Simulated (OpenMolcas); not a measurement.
**As2 (SMILES [As]#[As]), step by step**

Wanted: the energy (HF/cc-pVDZ-DK), then a single-point energy (CASSCF(8,8)/cc-pVDZ-DK), then a single-point energy (CASPT2(8,8)/cc-pVDZ-DK) of As2. 

Program for the calculation: OpenMolcas 26.06.

### Step 1. Starting point

The species is As2 (2 atoms), meant as a singlet with charge 0. SMILES: `[As]#[As]`. Geometry: a GFN2-xTB relaxation, a rough one for these elements and not checked as a minimum.

Bond lengths: As1–As2 2.094 Å.

### Step 2. The energy at HF/cc-pVDZ-DK (DKH2, RICD fitting) (run 1)

step1.inp reads:

```
* As2 Hartree-Fock

&GATEWAY
 Coord
 2
 angstrom
 As       0.000000       0.000000       0.000000
 As       0.000000       0.000000       2.093970
 Basis
 cc-pVDZ-DK
 Group
 NoSym
 RICD

&SEWARD
 Relativistic
 R02E00

&SCF
 PrOrbitals
 1 1
```

Launch:

```bash
$ export MOLCAS_MEM=1860
$ pymolcas step1.inp > step1.log
```

The log of the run:

```text
--- Start Module: gateway ---
[...]
--- Stop Module: gateway /rc=_RC_ALL_IS_WELL_ ---
--- Start Module: seward ---
[...]
      Basis functions           54
--- Stop Module: seward /rc=_RC_ALL_IS_WELL_ ---
--- Start Module: scf ---
[...]
       Convergence after   9 Iterations
[...]
::    Total SCF energy                              -4517.7184279868
[...]
      Total spin, S                                     0.0000000000
[...]
      Total electronic charge=   66.000000
      Total            charge=   -0.000000
[...]
      Dipole Moment (debye):
      Origin of the operator (angstrom)=    0.0000    0.0000    1.0470
                   X= -2.3462E-12               Y= -5.0042E-12               Z= -7.8091E-08           Total=  7.8091E-08
      Quadrupole Moment (debye*angstrom):
[...]
--- Stop Module: scf /rc=_RC_ALL_IS_WELL_ ---
[...]
```

It took 2.2 s on 1 thread of Arm Neoverse V1, shared host; peak memory 0.083 GiB.

### Step 3. The energy at CASSCF(8,8)/cc-pVDZ-DK (DKH2, RICD fitting) (run 2)

step2.inp reads:

```
>>> EXPORT MOLCAS_PRINT=2
&GATEWAY
COORD
2
angstrom
As       0.000000       0.000000       0.000000
As       0.000000       0.000000       2.093970
BASIS
cc-pVDZ-DK
GROUP
NoSym
RICD
&SEWARD
RELATIVISTIC
R02E00
&RASSCF
FILEORB
$CurrDir/step1.ScfOrb
SPIN
1
NACTEL
8 0 0
INACTIVE
29
RAS2
8
ORBLISTING
Nothing
ORBAPPEAR
Compact
```

Launch:

```bash
$ export MOLCAS_MEM=1860
$ pymolcas step2.inp > step2.log
```

The log of the run:

```text
--- Start Module: gateway ---
[...]
--- Stop Module: gateway /rc=_RC_ALL_IS_WELL_ ---
--- Start Module: seward ---
[...]
      Basis functions           54
--- Stop Module: seward /rc=_RC_ALL_IS_WELL_ ---
--- Start Module: rasscf ---
[...]
      Number of active orbitals                  8
[...]
      Spin quantum number                      0.0
[...]
      Active orbitals                            8
[...]
      Number of CSFs                          1764
[...]
      Number of root(s) required                 1
[...]
      Convergence after 14 iterations
[...]
      printout of CI-coefficients larger than  0.05 for root  1
      energy=   -4517.819248
      conf/sym  11111111     Coeff  Weight
             1  22220000   0.93472 0.87369
            20  22200200  -0.16834 0.02834
            29  22udud00   0.14839 0.02202
            42  2u2d0ud0  -0.07235 0.00523
            58  22022000  -0.16834 0.02834
            71  2ud2u0d0   0.07235 0.00523
[...]
      Natural orbitals and occupation numbers for root  1
      sym 1:   1.982372   1.962622   1.892964   1.892964   0.111571   0.111571   0.035970   0.009967
      ************************************************************************************************************************
      *                                                    Final results                                                     *
[...]
::    RASSCF root number  1 Total energy:  -4517.81924831
[...]
      Total electronic charge=   66.000000
      Total            charge=   -0.000000
[...]
      Dipole Moment (debye):
      Origin of the operator (angstrom)=    0.0000    0.0000    1.0470
                   X=  8.5050E-13               Y=  4.4759E-13               Z= -1.6434E-10           Total=  1.6434E-10
      Quadrupole Moment (debye*angstrom):
[...]
--- Stop Module: rasscf /rc=_RC_ALL_IS_WELL_ ---
[...]
```

Run time: 3.6 s. Hardware: 1 thread of Arm Neoverse V1, shared host; peak memory 0.083 GiB.

### Step 4. A single-point energy at CASPT2(8,8)/cc-pVDZ-DK (DKH2, RICD fitting, ipea shift 0.25 Eh, pt2 variant SS) (run 3)

step3.input reads:

```
&GATEWAY
COORD
2
angstrom
As       0.000000       0.000000       0.000000
As       0.000000       0.000000       2.093970
BASIS=cc-pVDZ-DK
GROUP=NoSym
RICD
&SEWARD
RELATIVISTIC=R02E00
&RASSCF
FILEORB=$CurrDir/step2.RasOrb
SPIN=1
NACTEL=8 0 0
INACTIVE=29
RAS2=8
ORBLISTING=Nothing
ORBAPPEAR=Compact
&CASPT2
IMAGINARY=0.2
```

Launch:

```bash
$ export MOLCAS_MEM=1860
$ pymolcas step3.input > step3.log
```

The log of the run:

```text
--- Start Module: gateway ---
[...]
--- Stop Module: gateway /rc=_RC_ALL_IS_WELL_ ---
[...]
      Basis functions           54
[...]
--- Start Module: rasscf ---
[...]
      Number of active orbitals                  8
[...]
      Spin quantum number                      0.0
[...]
      Active orbitals                            8
[...]
      Number of CSFs                          1764
[...]
      Number of root(s) required                 1
[...]
      Convergence after  5 iterations
[...]
      printout of CI-coefficients larger than  0.05 for root  1
      energy=   -4517.819248
      conf/sym  11111111     Coeff  Weight
             1  22220000  -0.93472 0.87371
            20  22200200   0.16833 0.02834
            29  22udud00  -0.14838 0.02202
            42  2u2d0ud0   0.07235 0.00523
            58  22022000   0.16833 0.02834
            71  2ud2u0d0  -0.07235 0.00523
[...]
      Natural orbitals and occupation numbers for root  1
      sym 1:   1.982373   1.962622   1.892979   1.892979   0.111556   0.111556   0.035969   0.009967
      ************************************************************************************************************************
      *                                                    Final results                                                     *
[...]
::    RASSCF root number  1 Total energy:  -4517.81924831
[...]
      Total electronic charge=   66.000000
      Total            charge=   -0.000000
[...]
      Dipole Moment (debye):
      Origin of the operator (angstrom)=    0.0000    0.0000    1.0470
                   X=  8.1200E-13               Y=  4.3744E-13               Z=  1.0745E-10           Total=  1.0745E-10
      Quadrupole Moment (debye*angstrom):
[...]
--- Stop Module: rasscf /rc=_RC_ALL_IS_WELL_ ---
[...]
--- Start Module: caspt2 ---
[...]
      E2 (Variational):          -0.1144876886
      Total energy:           -4517.9337359960
[...]
      Reference weight:           0.94370
[...]
::    CASPT2 Root  1     Total energy:  -4517.93373600
[...]
--- Stop Module: caspt2 /rc=_RC_ALL_IS_WELL_ ---
[...]
```

It took 3.9 s on 1 thread of Arm Neoverse V1, shared host; peak memory 0.083 GiB.

### Step 5. Summary of results

| quantity | value |
| --- | --- |
| run 1, HF/cc-pVDZ-DK: total energy | -4517.71843 Eh |
| run 1, HF/cc-pVDZ-DK: dipole moment | 0.00 D |
| run 1, HF/cc-pVDZ-DK: HOMO energy | -9.16 eV |
| run 1, HF/cc-pVDZ-DK: LUMO energy | 0.46 eV |
| run 1, HF/cc-pVDZ-DK: HOMO–LUMO gap | 9.62 eV |
| run 2, CASSCF(8,8)/cc-pVDZ-DK: total energy | -4517.81925 Eh |
| run 2, CASSCF(8,8)/cc-pVDZ-DK: dipole moment (CASSCF density) | 0.00 D |
| run 3, CASPT2(8,8)/cc-pVDZ-DK: total energy | -4517.93374 Eh |
| run 3, CASPT2(8,8)/cc-pVDZ-DK: dipole moment (CASSCF density) | 0.00 D |
